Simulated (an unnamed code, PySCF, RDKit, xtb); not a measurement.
# Solving CBr3Cl, step by step, part 2 of 2

Only the formula CBr3Cl is given. Aim: find the structure of lowest free energy at 298.15 K, then its properties.

xtb, the unnamed code and PySCF; isolated molecules. The steps go on from the part before.

**12. Free energies and the winner**

Energies in kcal/mol from c745a; G adds the thermal terms to the CCSD(T)/def2-SVP + MP2/def2-TZVPP - MP2/def2-SVP energy. The columns left of the relaxed level are at the tight-binding geometries.

```
label                    SMILES     spin  GFN2-xTB  HF/STO-3G  r2SCAN-D4/def2-SVP  BLYP-D3(BJ)/def2-SVP  HF/def2-SVP  MP2/def2-SVP  CCSD(T)/def2-SVP + MP2/def2-TZVPP - MP2/def2-SVP     G  share at equilibrium     T1
c745a             ClC(Br)(Br)Br  singlet       0.0        0.0                 0.0                   0.0          0.0           0.0                                               0.0   0.0               100.0 %  0.008
 c525   [Cl][C]([Br])[Br][Br] ‡  singlet      27.3      109.9                34.0                  27.8         61.1          46.3                                              41.2  38.4               < 0.1 %  0.023
 c867  [Br].[Cl][C]([Br])[Br] ‡  singlet      26.7      126.0                38.7                  32.2         67.6          45.0                                              43.3  41.1               < 0.1 %  0.021
```

‡ marks the bonded skeleton alone, with all bonds drawn single: no Lewis structure was assigned that passes a check against the bond lengths.

Lowest found: c745a, `ClC(Br)(Br)Br`, a singlet of point group C3v. Bond lengths: C1–Br2 1.986 Å, C1–Br3 1.986 Å, C1–Br4 1.986 Å, C1–Cl5 1.789 Å. Angles: Br2–C1–Br3 109.2°, Br2–C1–Br4 109.2°, Br2–C1–Cl5 109.7°, Br3–C1–Br4 109.2°, Br3–C1–Cl5 109.7°, Br4–C1–Cl5 109.7°.

```xyz
5

C     0.0359   -0.0643    1.5892
Br    0.7002    0.9004    3.1931
Br    1.4345   -1.3261    0.9595
Br   -0.3545    1.2492    0.1515
Cl   -1.4520   -0.9687    2.0014
```

**13. Density, orbitals and dipole (PBE0/def2-TZVPD)**

input.yaml reads:

```yaml
crystal:
  periodic: [false, false, false]
  atoms:
    - {symbol: C, position_ang: [0.035930, -0.064322, 1.589174]}
    - {symbol: Br, position_ang: [0.700244, 0.900376, 3.193137]}
    - {symbol: Br, position_ang: [1.434499, -1.326138, 0.959488]}
    - {symbol: Br, position_ang: [-0.354536, 1.249204, 0.151517]}
    - {symbol: Cl, position_ang: [-1.452044, -0.968653, 2.001445]}
basis:
  gaussian:
    orbitals: def2-TZVPD
output: {forces: true, orbitals: {seedname: orbitals}}
hamiltonian:
  xc: pbe0
```

Started as:

```sh
dft run input.yaml --threads 2 --pin off --max-ram 4350MiB --events-out events.jsonl --progress --plain --runs-dir runs
```

What it wrote (excerpt; [...] marks lines left out):

```text
Warning: RAYON_NUM_THREADS=2 ignored (pool sized by the plan → 2); use --threads N
Functional definition: PBE0
  name "PBE0"
[...]
1898 factors; their error is unknown
[...]
mean field -223668.97319524 eV, -8219.6831566496 hartree, gradient 3.8e-5 eV, S^2 0.000000; 0 other end points of the search recorded, 0 dependent functions left out
[...]
reference -223668.97324519 eV, -8219.6831584855 hartree; 64, 64 occupied and 190, 190 virtual orbitals, 1898 factors
Total energy: -223668.97324519 eV, -8219.6831584855 hartree
Atom 0 at     0.035930    -0.064322     1.589174 Å, force    -0.021040    -0.012815     0.005923 eV/Å
Atom 1 at     0.700244     0.900376     3.193137 Å, force    -0.328289    -0.470006    -0.771237 eV/Å
Atom 2 at     1.434499    -1.326138     0.959488 Å, force    -0.682297     0.603662     0.305758 eV/Å
Atom 3 at    -0.354536     1.249204     0.151517 Å, force     0.180391    -0.638225     0.695390 eV/Å
Atom 4 at    -1.452044    -0.968653     2.001445 Å, force     0.851235     0.517383    -0.235833 eV/Å
Dipole moment:     0.007076     0.004305    -0.001955 e Å
```

Wall time 24 s (2 threads of Arm Neoverse V2, shared host); peak memory 1.4 GiB.

**14. Frequencies after a tight-binding relaxation (GFN2-xTB)**

start.xyz reads:

```xyz
5
c745a
C      0.035930    -0.064322     1.589174
Br     0.700244     0.900376     3.193137
Br     1.434499    -1.326138     0.959488
Br    -0.354536     1.249204     0.151517
Cl    -1.452044    -0.968653     2.001445
```

Started as:

```sh
xtb start.xyz --gfn 2 --ohess tight
```

What it wrote (excerpt; [...] marks lines left out):

```text
* xtb version 6.7.1
[...]
          :  # basis functions                  44          :
[...]
          :  # electrons                        32          :
[...]
          :  Hamiltonian                  GFN2-xTB          :
[...]
          :  net charge                          0          :
          :  unpaired electrons                  0          :
[...]
   *** convergence criteria satisfied after 13 iterations ***
[...]
   *** GEOMETRY OPTIMIZATION CONVERGED AFTER 9 ITERATIONS ***
[...]
   *** convergence criteria satisfied after 3 iterations ***
[...]
         ::                     SUMMARY                     ::
         :::::::::::::::::::::::::::::::::::::::::::::::::::::
         :: total energy             -18.902779327640 Eh    ::
         :: gradient norm              0.000078122805 Eh/a0 ::
         :: HOMO-LUMO gap              3.447103573615 eV    ::
         ::.................................................::
         :: SCC energy               -18.921291422911 Eh    ::
         :: -> isotropic ES            0.010838276573 Eh    ::
         :: -> anisotropic ES          0.004922776977 Eh    ::
         :: -> anisotropic XC         -0.007789783995 Eh    ::
         :: -> dispersion             -0.006936890585 Eh    ::
         :: repulsion energy           0.018512095271 Eh    ::
         :: add. restraining           0.000000000000 Eh    ::
         :: total charge              -0.000000000000 e     ::
         :::::::::::::::::::::::::::::::::::::::::::::::::::::
[...]
        16        2.0000           -0.4584859             -12.4760 (HOMO)
        17                         -0.3318067              -9.0289 (LUMO)
[...]
     #   Z          covCN         q      C6AA      α(0)
     1   6          3.632     0.233    17.322     5.991
     2  35          1.787    -0.051   186.439    22.016
     3  35          1.787    -0.051   186.439    22.016
     4  35          1.787    -0.051   186.439    22.016
     5  17          1.480    -0.080   101.663    15.426
[...]
          | TOTAL ENERGY              -18.902779327805 Eh   |
          | TOTAL ENTHALPY            -18.888552417955 Eh   |
          | TOTAL FREE ENERGY         -18.930247496750 Eh   |
          | GRADIENT NORM               0.000080524971 Eh/α |
[...]
```

**15. Electronic excitations (TD-CAM-B3LYP/def2-SVPD)**

An in-house driver calls PySCF's response routines at TD-CAM-B3LYP/def2-SVPD; it has no typed input.

What it wrote:

```text
coarse grid: 33496 points
cycle   1  E = -8219.8076042158  dE = -2.616e+00  |g| = 8.392e-01  |ddm| = 2.845e+00
cycle   2  E = -8219.3197238326  dE =  4.879e-01  |g| = 1.726e+00  |ddm| = 2.160e+00
cycle   3  E = -8220.0051957468  dE = -6.855e-01  |g| = 1.046e-01  |ddm| = 1.502e+00
cycle   4  E = -8220.0067661835  dE = -1.570e-03  |g| = 4.261e-02  |ddm| = 1.176e-01
cycle   5  E = -8220.0070507428  dE = -2.846e-04  |g| = 4.198e-03  |ddm| = 4.848e-02
cycle   6  E = -8220.0070593735  dE = -8.631e-06  |g| = 1.866e-03  |ddm| = 1.312e-02
final grid: 62176 points
cycle   7  E = -8220.0069993679  dE = -5.905e-07  |g| = 1.636e-03  |ddm| = 5.238e-03
cycle   8  E = -8220.0069994334  dE = -6.551e-08  |g| = 1.683e-03  |ddm| = 4.236e-03
cycle   9  E = -8220.0070000848  dE = -6.513e-07  |g| = 3.092e-04  |ddm| = 2.046e-03
cycle  10  E = -8220.0070001095  dE = -2.476e-08  |g| = 6.491e-05  |ddm| = 3.290e-04
cycle  11  E = -8220.0070001113  dE = -1.808e-09  |g| = 1.534e-05  |ddm| = 1.483e-04
cycle  12  E = -8220.0070001114  dE = -1.201e-10  |g| = 1.453e-06  |ddm| = 5.319e-05
converged SCF energy = -8220.0070001114

Static polarisability (au): isotropic 93.305, principal 87.186 96.364 96.365

Singlet excitations
state   eV       nm        f      main configurations
  1   4.3532    284.8   0.00000   H->L 0.92
  2   4.5663    271.5   0.00254   H-1->L 0.70, H-2->L 0.20
  3   4.5664    271.5   0.00254   H-2->L 0.70, H-1->L 0.20
  4   5.2312    237.0   0.00802   H-5->L 0.69, H-2->L+1 0.13, H-1->L+2 0.13
  5   5.2331    236.9   0.01468   H-3->L 0.59, H->L+1 0.20
  6   5.2332    236.9   0.01468   H-4->L 0.59, H->L+2 0.20
  7   5.9894    207.0   0.01188   H-3->L 0.28, H->L+1 0.25, H-6->L 0.14
  8   5.9894    207.0   0.01188   H-4->L 0.28, H->L+2 0.25, H-7->L 0.14

Triplet excitations (Tamm-Dancoff, eV): 3.8140 3.9949 3.9949
```

The roots found:

```
excited state  energy (eV)  strength
            1        4.353    0.0000
            2        4.566    0.0025
            3        4.566    0.0025
            4        5.231    0.0080
            5        5.233    0.0147
            6        5.233    0.0147
            7        5.989    0.0119
            8        5.989    0.0119
```

**16. NMR shieldings (GIAO PBE0/pcSseg-1)**

An in-house driver calls PySCF's response routines at GIAO PBE0/pcSseg-1; it has no typed input.

What it wrote:

```text
coarse grid: 33496 points
cycle   1  E = -8218.6527226475  dE = -3.075e+00  |g| = 1.326e+00  |ddm| = 2.684e+00
cycle   2  E = -8218.1631975369  dE =  4.895e-01  |g| = 1.719e+00  |ddm| = 1.704e+00
cycle   3  E = -8218.6966056090  dE = -5.334e-01  |g| = 6.561e-01  |ddm| = 1.651e+00
cycle   4  E = -8218.7955375565  dE = -9.893e-02  |g| = 1.360e-01  |ddm| = 5.905e-01
cycle   5  E = -8218.7986584659  dE = -3.121e-03  |g| = 2.428e-02  |ddm| = 1.178e-01
cycle   6  E = -8218.7987659865  dE = -1.075e-04  |g| = 7.294e-03  |ddm| = 3.531e-02
cycle   7  E = -8218.7987801765  dE = -1.419e-05  |g| = 4.284e-04  |ddm| = 9.243e-03
cycle   8  E = -8218.7987802123  dE = -3.579e-08  |g| = 1.632e-04  |ddm| = 6.670e-04
final grid: 62176 points
cycle   9  E = -8218.7987487944  dE = -1.002e-08  |g| = 1.327e-04  |ddm| = 4.714e-04
cycle  10  E = -8218.7987487958  dE = -1.333e-09  |g| = 1.153e-04  |ddm| = 2.648e-04
cycle  11  E = -8218.7987487987  dE = -2.918e-09  |g| = 1.137e-05  |ddm| = 1.175e-04
cycle  12  E = -8218.7987487987  dE = -3.092e-11  |g| = 6.400e-06  |ddm| = 1.503e-05
converged SCF energy = -8218.7987487987

GIAO shielding tensors (ppm)
atom      isotropic    diamagn.    paramagn.     s11        s22        s33       span
  0 C       28.521     235.350    -206.830     23.239     31.160     31.163      7.924
  1 Br     641.845    3118.393   -2476.548   -410.984   -333.495   2670.014   3080.998
  2 Br     641.804    3118.692   -2476.888   -410.994   -333.609   2670.015   3081.010
  3 Br     641.807    3118.826   -2477.019   -411.009   -333.589   2670.018   3081.028
  4 Cl     210.892    1142.834    -931.942    -93.191    -93.174    819.040    912.231
```

Isotropic shieldings, averaged over atoms that the bond graph makes equivalent (absolute, not shifts; non-relativistic, which misses 10 ppm and more beside bromine and heavier atoms):

```
        atoms  shielding (ppm)
           C1             28.5
Br2, Br3, Br4            641.8
          Cl5            210.9
```

**17. The cation at the same geometry (PBE0/def2-TZVPD)**

input.yaml reads:

```yaml
basis:
  gaussian:
    orbitals: def2-TZVPD
crystal:
  periodic: [false, false, false]
  atoms:
    - symbol: C
      position_ang: [0.035930, -0.064322, 1.589174]
    - symbol: Br
      position_ang: [0.700244, 0.900376, 3.193137]
    - symbol: Br
      position_ang: [1.434499, -1.326138, 0.959488]
    - symbol: Br
      position_ang: [-0.354536, 1.249204, 0.151517]
    - symbol: Cl
      position_ang: [-1.452044, -0.968653, 2.001445]
magnetization:
  spin_polarized: true
  initial_magnetization: 1
total_charge: 1
hamiltonian:
  xc: pbe0
```

Started as:

```sh
dft run input.yaml --threads 2 --pin off --max-ram 4350MiB --events-out events.jsonl --progress --plain --runs-dir runs
```

What it wrote:

```text
Warning: RAYON_NUM_THREADS=2 ignored (pool sized by the plan → 2); use --threads N
[... 2 set-up lines as earlier in the session ...]
  parameter a = 0.25
  parameter kappa = 0.804
  parameter beta = 0.06672455060314922
  exchange = (1 - a)*pbe_x(kappa = kappa, mu = beta*pi^2/3) + a*exact_x
  correlation = pbe_c(beta = beta)
1898 factors; their error is unknown
mean field evaluation 1: about -223655.0941 eV, gradient 2.4e1 eV
mean field evaluation 2: about -223641.6436 eV, gradient 5.2e1 eV
mean field evaluation 4: about -223657.6470 eV, gradient 4.2e0 eV
mean field evaluation 8: about -223657.7427 eV, gradient 9.4e-2 eV
mean field evaluation 16: about -223658.7123 eV, gradient 3.3e-3 eV
mean field evaluation 32: about -223658.7123 eV, gradient 2.8e-5 eV
mean field evaluation 64: about -223658.6649 eV, gradient 1.9e0 eV
mean field -223658.71229460 eV, -8219.3060755063 hartree, gradient 7.3e-6 eV, S^2 0.754486; 8 other end points of the search recorded, 0 dependent functions left out
reference -223658.71233593 eV, -8219.3060770253 hartree; 64, 63 occupied and 190, 191 virtual orbitals, 1898 factors
Total energy: -223658.71233593 eV, -8219.3060770253 hartree
```

Wall time 4.1 min (2 threads of Arm Neoverse V2, shared host); peak memory 1.5 GiB.

Difference from the parent: 10.26 eV.

**18. The anion at the same geometry (PBE0/def2-TZVPD)**

input.yaml reads:

```yaml
crystal:
  periodic: [false, false, false]
  atoms:
    - {symbol: C, position_ang: [0.035930, -0.064322, 1.589174]}
    - {symbol: Br, position_ang: [0.700244, 0.900376, 3.193137]}
    - {symbol: Br, position_ang: [1.434499, -1.326138, 0.959488]}
    - {symbol: Br, position_ang: [-0.354536, 1.249204, 0.151517]}
    - {symbol: Cl, position_ang: [-1.452044, -0.968653, 2.001445]}
basis:
  gaussian:
    orbitals: def2-TZVPD
scf:
  lower_state_search: off
hamiltonian:
  xc: pbe0
total_charge: -1
magnetization:
  spin_polarized: true
  initial_magnetization: 1
```

Started as:

```sh
dft run input.yaml --threads 2 --pin off --max-ram 4350MiB --events-out events.jsonl --progress --plain --runs-dir runs
```

What it wrote (excerpt; [...] marks lines left out):

```text
Warning: RAYON_NUM_THREADS=2 ignored (pool sized by the plan → 2); use --threads N
[... 2 set-up lines as earlier in the session ...]
[...]
1898 factors; their error is unknown
[...]
mean field -223670.25288501 eV, -8219.7301843816 hartree, gradient 4.5e-6 eV, S^2 0.752423; 0 other end points of the search recorded, 0 dependent functions left out
reference -223670.25292919 eV, -8219.7301860051 hartree; 65, 64 occupied and 189, 190 virtual orbitals, 1898 factors
Total energy: -223670.25292919 eV, -8219.7301860051 hartree
Checks for a lower state left out: stability, starts, cluster_reference, orbital_swaps, neighbouring_geometries, increment
```

Run time: 25 s. Hardware: 2 threads of Arm Neoverse V2, shared host; peak memory 1.1 GiB.

Parent less the species with the added electron: 1.28 eV.

**19. The triplet at the same geometry (PBE0/def2-TZVPD)**

input.yaml: that of step 18 with these lines changed.

```diff
@@ -9,11 +9,4 @@
 basis:
-  gaussian:
-    orbitals: def2-TZVPD
-scf:
-  lower_state_search: off
-hamiltonian:
-  xc: pbe0
-total_charge: -1
-magnetization:
-  spin_polarized: true
-  initial_magnetization: 1
+  gaussian: {orbitals: def2-TZVPD}
+magnetization: {spin_polarized: true, initial_magnetization: 2}
+hamiltonian: {xc: pbe0}
```

Started as:

```sh
dft run input.yaml --threads 2 --pin off --max-ram 4350MiB --events-out events.jsonl --progress --plain --runs-dir runs
```

What it wrote (excerpt; [...] marks lines left out):

```text
Warning: RAYON_NUM_THREADS=2 ignored (pool sized by the plan → 2); use --threads N
[... 7 set-up lines as earlier in the session ...]
1898 factors; their error is unknown
mean field evaluation 1: about -223663.6573 eV, gradient 1.2e1 eV
mean field evaluation 2: about -223662.9974 eV, gradient 1.7e1 eV
mean field evaluation 4: about -223664.2319 eV, gradient 1.3e0 eV
mean field evaluation 8: about -223664.2443 eV, gradient 1.8e-1 eV
mean field evaluation 16: about -223665.2150 eV, gradient 2.3e-3 eV
mean field evaluation 32: about -223665.2150 eV, gradient 5.0e-5 eV
mean field evaluation 64: about -223665.1998 eV, gradient 8.7e-1 eV
mean field -223665.21497556 eV, -8219.5450446241 hartree, gradient 6.6e-6 eV, S^2 2.006526; 8 other end points of the search recorded, 0 dependent functions left out
reference -223665.21503830 eV, -8219.5450469297 hartree; 65, 63 occupied and 189, 191 virtual orbitals, 1898 factors
Total energy: -223665.21503830 eV, -8219.5450469297 hartree
```

Run time: 4.9 min. Hardware: 2 threads of Arm Neoverse V2, shared host; peak memory 1.5 GiB.

It lies 3.76 eV above the singlet.

**20. Outcome**

What follows sums up all 2 parts.

| quantity | value |
| --- | --- |
| lowest structure found | ClC(Br)(Br)Br, singlet, C3v |
| next finalist | [Cl][C]([Br])[Br][Br] ‡, singlet, 38.4 kcal/mol higher in G |
| share at equilibrium, among the finalists | 100.0 % |
| funnel | 11 starts, 7 minima at GFN2-xTB, 8 screening runs, 3 relaxed, 3 ranked |
| harmonic wavenumbers, lowest and highest (BLYP-D3(BJ)/def2-SVP) | 133 and 676 cm⁻¹ |
| rotational constants, same geometry | 0.02776, 0.02012 cm⁻¹ |
| dipole moment (PBE0/def2-TZVPD) | 0.04 D |
| HOMO energy (PBE0/def2-TZVPD) | -8.36 eV |
| LUMO energy (PBE0/def2-TZVPD) | -2.90 eV |
| HOMO–LUMO gap (PBE0/def2-TZVPD) | 5.46 eV |
| lowest excitation (TD-CAM-B3LYP/def2-SVPD) | 4.35 eV (f = 0.000) |
| lowest triplet excitation, same level, Tamm-Dancoff | 3.81 eV |
| vertical ionisation energy | 10.26 eV |
| vertical electron affinity | 1.28 eV |
| vertical triplet less singlet | +3.76 eV |

The search ends on `ClC(Br)(Br)Br`. Among the finalists first place is clear (38.4 kcal/mol); structures outside the list aren't covered. GFN2-xTB, HF/STO-3G, r2SCAN-D4/def2-SVP, BLYP-D3(BJ)/def2-SVP, HF/def2-SVP and MP2/def2-SVP already put its bonding pattern lowest among the structures in one piece. A large T1 diagnostic among the finalists warns that one reference determinant may not suffice. It concerns: the finalist [Cl][C]([Br])[Br][Br] ‡ (singlet); the finalist [Br].[Cl][C]([Br])[Br] ‡ (singlet). The search is not exhaustive (a finite list of starts, one conformer a finalist), so a lower isomer can't be ruled out.

‡ marks the bonded skeleton alone, with all bonds drawn single: no Lewis structure was assigned that passes a check against the bond lengths.
